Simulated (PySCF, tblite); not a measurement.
# C5H8GeSSe: geometry, infrared bands and NMR shifts

What infrared bands and NMR shifts should C5H8GeSSe (`CC#CCC(=S)[Se][GeH3]`) show?

Programs: tblite 0.8.0 and PySCF 2.14.0, with density-fitted response routines of our own. Each step states its level of theory. These are calculated values for one molecule in the gas phase, unless marked as measured. Atoms count from 0, in the outputs and in this text.

## Step 1: Starting geometry

16 atoms, charge 0, multiplicity 1; geometry from: force field or distance geometry start.

Bonds of the start (Å): C0–C1 1.45, C1–C2 1.22, C2–C3 1.46, C3–C4 1.49, C4–S5 1.44, C4–Se6 1.92, Se6–Ge7 2.35, C0–H8 1.11, C0–H9 1.10, C0–H10 1.11, C3–H11 1.12, C3–H12 1.12, Ge7–H13 1.55, Ge7–H14 1.54, Ge7–H15 1.55.

## Step 2: Relaxing the molecule with GFN2-xTB

What the job is given:

```
{"job": {"kind": "relax", "xc": "GFN2-xTB", "basis": "xTB"}, "charge": 0, "multiplicity": 1}
C     -2.715600    -0.775300    -0.881800
C     -1.730500    -0.362300     0.098000
C     -0.890400    -0.036000     0.922900
C      0.111700     0.381700     1.893100
C      1.140100     1.265300     1.270300
S      0.832400     2.637100     0.945200
Se     2.933100     0.624300     0.989600
Ge     2.359500    -0.220800    -1.125300
H     -3.393900     0.078100    -1.095800
H     -2.217500    -1.086700    -1.810200
H     -3.320100    -1.622600    -0.483000
H     -0.383800     0.886300     2.756100
H      0.598900    -0.539500     2.303000
H      1.287500    -1.335800    -0.968900
H      3.609600    -0.806200    -1.812000
H      1.771400     0.921300    -1.986000
```

The run is started by

```sh
> OMP_NUM_THREADS=1 python probes_run.py task.json out
```

This one command runs all jobs of the session in turn.

Standard output:

```text
step      E/eV     max force
  0    -626.41041   12.260
  1    -626.84399    5.893
  2    -626.92747    7.229
  3    -627.38185    1.203
  4    -627.41436    0.439
  5    -627.43489    0.549
  6    -627.44832    0.277
  7    -627.45226    0.216
  8    -627.45523    0.176
  9    -627.45828    0.172
 10    -627.46102    0.181
 11    -627.46341    0.182
 12    -627.46552    0.130
 13    -627.46708    0.141
 14    -627.46804    0.079
 15    -627.46871    0.072
 16    -627.46946    0.098
 17    -627.47038    0.133
 18    -627.47122    0.104
 19    -627.47182    0.059
 20    -627.47218    0.051
 21    -627.47245    0.059
 22    -627.47267    0.050
 23    -627.47288    0.043
 24    -627.47313    0.046
 25    -627.47342    0.053
 26    -627.47371    0.051
 27    -627.47395    0.038
 28    -627.47418    0.043
 29    -627.47446    0.056
 30    -627.47484    0.074
 31    -627.47527    0.060
 32    -627.47568    0.050
 33    -627.47613    0.069
 34    -627.47681    0.091
 35    -627.47795    0.124
 36    -627.47960    0.111
 37    -627.48137    0.119
 38    -627.48292    0.102
 39    -627.48422    0.115
 40    -627.48510    0.101
 41    -627.48572    0.061
 42    -627.48615    0.055
 43    -627.48654    0.071
 44    -627.48700    0.087
 45    -627.48767    0.072
 46    -627.48866    0.100
 47    -627.49002    0.125
 48    -627.49163    0.122
 49    -627.49319    0.200
 50    -627.49486    0.130
 51    -627.49661    0.128
 52    -627.49873    0.123
 53    -627.50118    0.165
 54    -627.50525    0.195
 55    -627.50839    0.144
 56    -627.51063    0.094
 57    -627.51211    0.109
 58    -627.51315    0.112
 59    -627.51492    0.129
 60    -627.51686    0.103
 61    -627.51987    0.114
 62    -627.52130    0.146
 63    -627.52425    0.151
 64    -627.52702    0.132
 65    -627.52974    0.196
 66    -627.53176    0.204
 67    -627.53425    0.140
 68    -627.53620    0.107
 69    -627.53792    0.114
 70    -627.53936    0.181
 71    -627.54165    0.119
 72    -627.54353    0.122
 73    -627.54520    0.082
 74    -627.54661    0.088
 75    -627.54803    0.082
 76    -627.54942    0.082
 77    -627.55102    0.111
 78    -627.55263    0.103
 79    -627.55412    0.113
 80    -627.55523    0.107
 81    -627.55643    0.092
 82    -627.55764    0.114
 83    -627.55888    0.083
 84    -627.55955    0.058
 85    -627.55989    0.052
 86    -627.56023    0.055
 87    -627.56083    0.077
 88    -627.56147    0.070
 89    -627.56178    0.044
 90    -627.56196    0.031
 91    -627.56212    0.040
 92    -627.56247    0.048
 93    -627.56278    0.051
 94    -627.56311    0.043
 95    -627.56335    0.044
 96    -627.56361    0.043
 97    -627.56397    0.061
 98    -627.56455    0.077
 99    -627.56536    0.087
100    -627.56626    0.086
101    -627.56705    0.095
102    -627.56763    0.116
103    -627.56820    0.101
104    -627.56888    0.083
105    -627.57049    0.079
106    -627.57150    0.110
107    -627.57341    0.136
108    -627.57597    0.141
109    -627.57957    0.182
110    -627.58024    0.482
111    -627.58772    0.487
112    -627.59194    0.213
113    -627.59686    0.164
114    -627.60347    0.216
115    -627.60593    0.476
116    -627.61224    0.242
117    -627.62035    0.403
118    -627.63241    0.543
119    -627.64140    0.376
120    -627.64923    0.250
121    -627.65536    0.376
122    -627.66291    0.293
123    -627.66967    0.215
124    -627.67605    0.191
125    -627.68387    0.245
126    -627.68733    0.258
127    -627.69058    0.301
128    -627.69397    0.373
129    -627.69713    0.204
130    -627.70025    0.139
131    -627.70300    0.141
132    -627.70636    0.099
133    -627.70865    0.083
134    -627.70951    0.083
135    -627.71041    0.071
136    -627.71368    0.078
137    -627.71808    0.146
138    -627.72594    0.146
139    -627.73265    0.261
140    -627.74079    0.281
141    -627.75099    0.223
142    -627.75820    0.218
143    -627.76030    0.695
144    -627.76404    0.245
145    -627.76500    0.296
146    -627.77479    0.176
147    -627.77847    0.330
148    -627.78454    0.294
149    -627.79477    0.205
150    -627.79634    0.193
151    -627.79791    0.157
152    -627.79983    0.278
153    -627.80140    0.123
154    -627.80346    0.099
155    -627.80536    0.114
156    -627.80798    0.178
157    -627.81039    0.122
158    -627.81206    0.268
159    -627.81396    0.273
160    -627.81587    0.257
161    -627.81741    0.140
162    -627.81855    0.120
163    -627.81940    0.148
164    -627.82026    0.170
165    -627.82117    0.115
166    -627.82169    0.078
167    -627.82192    0.034
168    -627.82206    0.035
169    -627.82224    0.036
170    -627.82244    0.031
171    -627.82258    0.036
172    -627.82265    0.039
173    -627.82271    0.040
174    -627.82281    0.037
175    -627.82295    0.032
176    -627.82310    0.028
177    -627.82322    0.025
178    -627.82329    0.021
179    -627.82335    0.018
180    -627.82340    0.016
181    -627.82344    0.012
182    -627.82346    0.012
183    -627.82348    0.014
184    -627.82350    0.010
185    -627.82351    0.008
```

The steps of the relaxation: (not every step is listed)

```
step  energy from step 0 (eV)  largest force (eV/Å)
   0                   0.0000               12.2603
   1                  -0.4336                5.8932
   2                  -0.5171                7.2289
   3                  -0.9714                1.2027
   4                  -1.0040                0.4394
   5                  -1.0245                0.5489
   6                  -1.0379                0.2770
   7                  -1.0419                0.2161
   8                  -1.0448                0.1758
  25                  -1.0630                0.0527
  42                  -1.0757                0.0549
  59                  -1.1045                0.1292
  76                  -1.1390                0.0821
  93                  -1.1524                0.0513
 110                  -1.1698                0.4822
 127                  -1.2802                0.3007
 144                  -1.3536                0.2447
 161                  -1.4070                0.1401
 178                  -1.4129                0.0206
 180                  -1.4130                0.0163
 181                  -1.4130                0.0121
 182                  -1.4130                0.0115
 183                  -1.4131                0.0139
 184                  -1.4131                0.0102
 185                  -1.4131                0.0077
```

Close pairs (by a distance rule), those that changed most:

```
   bond  before (Å)  after (Å)  change (Å)
  C4–S5       1.443      1.631      +0.188
Ge7–H15       1.546      1.495      -0.051
Ge7–H13       1.555      1.506      -0.049
Ge7–H14       1.542      1.495      -0.046
 C4–Se6       1.925      1.892      -0.032
 C0–H10       1.115      1.089      -0.025
  C1–C2       1.222      1.199      -0.022
 C3–H11       1.116      1.094      -0.022
```

The end geometry stands in the next job.

## Step 3: Harmonic vibrations with GFN2-xTB

What the job is given:

```
{"job": {"kind": "ir", "xc": "GFN2-xTB", "basis": "xTB"}, "charge": 0, "multiplicity": 1}
C     -3.415529    -1.009011    -0.211544
C     -2.251992    -0.469413     0.454213
C     -1.299181    -0.022305     1.029375
C     -0.132233     0.545481     1.679355
C      1.024411     0.679787     0.733956
S      1.959531     2.016085     0.709869
Se     1.352443    -0.803026    -0.395066
Ge     3.227526     0.161610    -1.421707
H     -4.244708    -0.305739    -0.139825
H     -3.190357    -1.183647    -1.263035
H     -3.706883    -1.952038     0.249610
H     -0.368829     1.526574     2.101092
H      0.171923    -0.116719     2.500912
H      3.695370    -0.881432    -2.401929
H      4.322385     0.424705    -0.437546
H      2.848524     1.398032    -2.172470
```

Standard output:

```text
mode    cm-1     km/mol
  1     -21.3      0.01
  2      -4.7      0.34
  3      40.0      0.82
  4      72.0      0.83
  5     107.2      5.85
  6     189.7      7.87
  7     208.8      4.06
  8     242.0      1.95
  9     250.2      0.68
 10     263.0      3.45
 11     287.8      6.30
 12     292.7      0.05
 13     341.9      1.43
 14     436.6      2.02
 15     459.3     40.83
 16     486.0     56.71
 17     513.7     11.93
 18     711.8    575.70
 19     796.4      3.51
 20     807.3     89.57
 21     839.8    111.26
 22     849.0     41.16
 23     971.1    106.53
 24    1023.3      8.50
 25    1029.8     34.26
 26    1115.9     18.60
 27    1164.9     60.18
 28    1198.6     17.49
 29    1281.5     37.02
 30    1388.5      5.73
 31    1405.4     10.62
 32    1451.5      5.89
 33    1452.3      5.16
 34    1930.5    131.36
 35    2020.7    338.07
 36    2051.0    337.16
 37    2406.9     20.08
 38    2892.7      8.43
 39    2957.3      9.93
 40    3006.7     19.24
 41    3008.3     19.58
 42    3014.4     20.70
```

Which atoms move in the most intense modes:

```
cm⁻¹  km/mol                         atoms
 712   575.7  H13 34 %, H15 32 %, H14 31 %
 807    89.6  H15 43 %, H14 41 %, H13 14 %
 840   111.3  H13 52 %, H14 24 %, H15 21 %
 971   106.5    C4 36 %, C3 23 %, H11 11 %
1165    60.2             C4 52 %, H12 37 %
1930   131.4  H13 63 %, H14 18 %, H15 18 %
2021   338.1  H13 35 %, H14 34 %, H15 29 %
2051   337.2            H15 52 %, H14 47 %
```

## Step 4: NMR shieldings: PBE0/pcSseg-1

Same as in step 3 but for these lines:

```diff
@@ -1,2 +1,2 @@
-{"job": {"kind": "ir", "xc": "GFN2-xTB", "basis": "xTB"}, "charge": 0, "multiplicity": 1}
+{"job": {"kind": "nmr", "xc": "PBE0", "basis": "pcSseg-1"}, "charge": 0, "multiplicity": 1}
 C     -3.415529    -1.009011    -0.211544
```

Method: GIAO PBE0/pcSseg-1 NMR shielding, non-relativistic, gas phase.

Standard output:

```text
coarse grid: 66744 points
cycle   1  E = -5070.4913468053  dE = -5.943e-01  |g| = 1.140e+00  |ddm| = 4.562e+00
cycle   2  E = -5070.3969947593  dE =  9.435e-02  |g| = 1.145e+00  |ddm| = 1.619e+00
cycle   3  E = -5070.5418511962  dE = -1.449e-01  |g| = 4.148e-01  |ddm| = 1.415e+00
cycle   4  E = -5070.5850466618  dE = -4.320e-02  |g| = 1.541e-01  |ddm| = 6.490e-01
cycle   5  E = -5070.5900751633  dE = -5.029e-03  |g| = 3.695e-02  |ddm| = 1.609e-01
cycle   6  E = -5070.5903697590  dE = -2.946e-04  |g| = 1.658e-02  |ddm| = 5.301e-02
cycle   7  E = -5070.5904333714  dE = -6.361e-05  |g| = 2.618e-03  |ddm| = 1.439e-02
cycle   8  E = -5070.5904345107  dE = -1.139e-06  |g| = 8.812e-04  |ddm| = 3.687e-03
final grid: 136880 points
cycle   9  E = -5070.5903822400  dE =  3.152e-07  |g| = 1.407e-03  |ddm| = 4.919e-03
cycle  10  E = -5070.5903811127  dE =  1.127e-06  |g| = 2.421e-03  |ddm| = 5.459e-03
cycle  11  E = -5070.5903828131  dE = -1.700e-06  |g| = 2.266e-04  |ddm| = 3.491e-03
cycle  12  E = -5070.5903828255  dE = -1.242e-08  |g| = 6.188e-05  |ddm| = 2.692e-04
cycle  13  E = -5070.5903828265  dE = -9.686e-10  |g| = 6.359e-06  |ddm| = 6.552e-05
converged SCF energy = -5070.5903828265

GIAO shielding tensors (ppm)
atom      isotropic    diamagn.    paramagn.     s11        s22        s33       span
  0 C      182.065     253.369     -71.304    174.460    175.087    196.648     22.188
  1 C       95.033     267.027    -171.994     14.210     19.950    250.940    236.730
  2 C      104.979     264.213    -159.233     11.935     28.995    274.008    262.072
  3 C      138.812     250.243    -111.431    119.866    122.997    173.572     53.706
  4 C      -87.420     260.745    -348.166   -240.208   -136.706    114.653    354.861
  5 S     -408.160    1058.056   -1466.216  -1364.137   -301.796    441.455   1805.592
  6 Se    1120.105    2999.862   -1879.757     67.548   1042.080   2250.688   2183.139
  7 Ge    1542.591    2754.500   -1211.908   1402.381   1586.982   1638.410    236.030
  8 H       29.637      26.714       2.923     24.338     27.579     36.994     12.656
  9 H       29.623      32.023      -2.399     24.212     28.824     35.834     11.623
 10 H       29.611      27.281       2.330     24.502     27.688     36.644     12.141
 11 H       27.311      29.794      -2.483     21.897     28.508     31.527      9.630
 12 H       27.567      28.258      -0.690     24.737     26.335     31.630      6.893
 13 H       27.224      28.317      -1.094     20.331     21.611     39.729     19.398
 14 H       27.255      28.975      -1.720     20.246     22.114     39.405     19.159
 15 H       27.278      28.761      -1.483     20.309     22.199     39.327     19.018
```

It took 1.9 min on 1 thread of Arm Neoverse V1, shared host; peak memory 1 GiB.

The references, computed at this level on geometries of the same kind, shield at (ppm): ¹H TMS 31.72, ¹³C TMS 186.9, ⁷⁷Se Me2Se 1758, ³³S CS2 504, ⁷³Ge GeMe4 1331. Their shielding less the atom's gives the shift. The references are single molecules in the gas phase. Atoms listed in one row are averaged.

```
        atoms                              environment  σ (ppm)  δ (ppm)
           C4                      thiocarbonyl carbon    -87.4    274.3
           C1                            alkyne carbon     95.0     91.9
           C2                            alkyne carbon    105.0     81.9
           C3                      propargylic sp3 CH2    138.8     48.1
           C0                propargylic methyl carbon    182.1      4.9
H13, H14, H15     hydrogen on a germanium bonded to Se    27.25     4.46
     H11, H12        hydrogen on a propargylic sp3 CH2    27.44     4.28
  H8, H9, H10  hydrogen on a propargylic methyl carbon    29.62     2.09
           S5                            thione sulfur     -408      912
          Se6                 selenium bonded to C, Ge     1120      638
          Ge7              germanium bonded to Se, 3 H     1543     -212
```

The run also stored atomic charges by several schemes (e):

```
atoms  Mulliken    IAO  Hirshfeld  ESP fit
   C0     -0.19  -0.44      -0.09    -0.49
   C1     -0.25  -0.03      -0.05     0.02
   C2     -0.10  -0.09      -0.08    -0.09
   C3     -0.02  -0.28      -0.07    -0.20
   C4     -0.40  -0.19       0.01     0.01
   S5     -0.02  -0.08      -0.09    -0.15
  Se6     -0.10   0.05       0.02    -0.06
  Ge7      0.22   0.38       0.24     0.18
```

Mayer bond orders: C0–C1 1.23, C1–C2 2.59, C2–C3 1.09, C3–C4 0.97, C4–S5 1.76, C4–Se6 1.09, Se6–Ge7 0.86.

The fields below are evaluated on a grid from the run's orbitals.

Frontier orbitals at PBE0/pcSseg-1, with the share of their density that lies nearest to each atom:

```
orbital  energy (eV)                     lies on
   HOMO        -6.58           S5 68 %; Se6 11 %
   LUMO        -2.18  C4 42 %; S5 35 %; Se6 12 %
```

ELF in a plane through or near 7 of the atoms.

Ten even steps from ' ' (0.00) to '@' (0.99):
```
                                                        
                                                        
                                                        
                ..--::      ++++                        
              ::==**++::  ==@@@@--                      
            ..==**##**::  ++@@@@--                      
            ..**%%####**==**::++----==--..              
              ++%%**%%++==@@--%%##**##++::              
      ==##++....====**::..##==%%..::%%**--              
      %%@@@@%%::..  --####--..++++%%--**==....          
      ##@@@@--....====++**==  --%%##..@@****++::        
      ..--::==##==++##**%%##..  ==++****##==**::        
        ..::--**--==##%%%%%%::  ....::##======..        
        ::++++::::::==**####::      ##@@@@++..          
        ==@@@@%%--  ..::----        @@@@@@**            
        ==@@@@%%--                  ++@@@@--            
          ==**==..                                      
                                                        
                                                        
                                                        
```
The map spans 13.9 Å across and 10.2 Å up, centred on the molecule. Atoms in the plane (x, y in Å): C0 (3.4, -0.9), C1 (2.3, 0.0), C2 (1.4, 0.8), C3 (0.3, 1.7), C4 (-1.0, 1.0), Ge7 (-3.4, -1.0), H9 (3.1, -1.9).

log10 of the density (e/Å³) in the same plane.

Values, 10 rows by 14 columns:
```
-4.0 -4.0 -4.0 -4.0 -4.0 -4.0 -4.0 -4.0 -4.0 -4.0 -4.0 -4.0 -4.0 -4.0
-4.0 -4.0 -4.0 -4.0 -3.0 -2.7 -3.0 -2.6 -3.0 -4.0 -4.0 -4.0 -4.0 -4.0
-4.0 -4.0 -4.0 -2.4 -1.4 -1.2 -1.5 -0.5 -1.4 -2.6 -3.6 -4.0 -4.0 -4.0
-4.0 -3.9 -2.9 -1.7 -0.6 -0.2 -0.3  0.4 -0.5 -1.3 -2.1 -3.5 -4.0 -4.0
-4.0 -2.9 -1.6 -1.2 -0.8  0.0  0.4 -0.2  1.0 -0.1 -1.2 -2.2 -3.2 -4.0
-4.0 -2.4 -0.9 -0.2 -0.3 -0.4 -0.4 -1.2 -0.4  0.5  0.0 -0.6 -2.1 -3.8
-4.0 -2.6 -1.3  0.6  0.5 -0.5 -0.6 -1.5 -1.6 -0.7  0.4 -0.5 -2.1 -3.8
-4.0 -3.0 -1.7 -0.6 -1.1 -1.7 -1.8 -2.4 -3.0 -1.4 -0.7 -1.8 -3.0 -4.0
-4.0 -3.7 -2.5 -1.9 -2.2 -3.0 -3.4 -4.0 -4.0 -3.0 -2.6 -3.2 -4.0 -4.0
-4.0 -4.0 -3.9 -3.4 -3.6 -4.0 -4.0 -4.0 -4.0 -4.0 -4.0 -4.0 -4.0 -4.0
```
The map spans 13.9 Å across and 10.2 Å up, centred on the molecule. Atoms in the plane (x, y in Å): C0 (3.4, -0.9), C1 (2.3, 0.0), C2 (1.4, 0.8), C3 (0.3, 1.7), C4 (-1.0, 1.0), Ge7 (-3.4, -1.0), H9 (3.1, -1.9).

On the surface of density 0.002 e/bohr³ the electrostatic potential runs from -0.79 V near S5 to 1.01 V near H12.

## Step 5: Outcome

```
                                                              quantity                             value
                             strongest single infrared mode (GFN2-xTB)              712 cm⁻¹, 576 km/mol
                                          zero-point energy (GFN2-xTB)                     64.3 kcal/mol
                                ¹³C shifts against TMS (PBE0/pcSseg-1)  274.3, 91.9, 81.9, 48.1, 4.9 ppm
¹H shifts against TMS (PBE0/pcSseg-1, means over atoms taken as alike)              4.46, 4.28, 2.09 ppm
                                ³³S shifts against CS2 (PBE0/pcSseg-1)                           912 ppm
                             ⁷⁷Se shifts against Me2Se (PBE0/pcSseg-1)                           638 ppm
                             ⁷³Ge shifts against GeMe4 (PBE0/pcSseg-1)                          -212 ppm
                                 surface potential, least and greatest                -0.79 V and 1.01 V
```

In words: Over 185 steps the energy fell by 1.413 eV; of the close pairs, C4–S5 changed most, 1.443 to 1.631 Å. The lowest mode is imaginary (21i cm⁻¹), so the xTB geometry is not a minimum. The strongest single mode, at 712 cm⁻¹, has its largest shares on H13, H15 and H14 (the list is cut at 3 atoms). Unscaled tight-binding wavenumbers are off by several per cent, some by more. Its intensities can rank the bands wrongly. C4 (thiocarbonyl carbon) lies farthest downfield among carbon, at 274.3 ppm; low-lying n→π* states of the double bond to the heteroatom give a large paramagnetic term (-348 ppm). At PBE0/pcSseg-1: The largest span, 2183 ppm, is at Se6, where the paramagnetic term is -1880 ppm. By nearest atom (PBE0/pcSseg-1), the HOMO sits on S5 68 %; Se6 11 % and the LUMO on C4 42 %; S5 35 %. Spin-orbit coupling is left out, which matters for shieldings and couplings at and beside the heavy atoms.
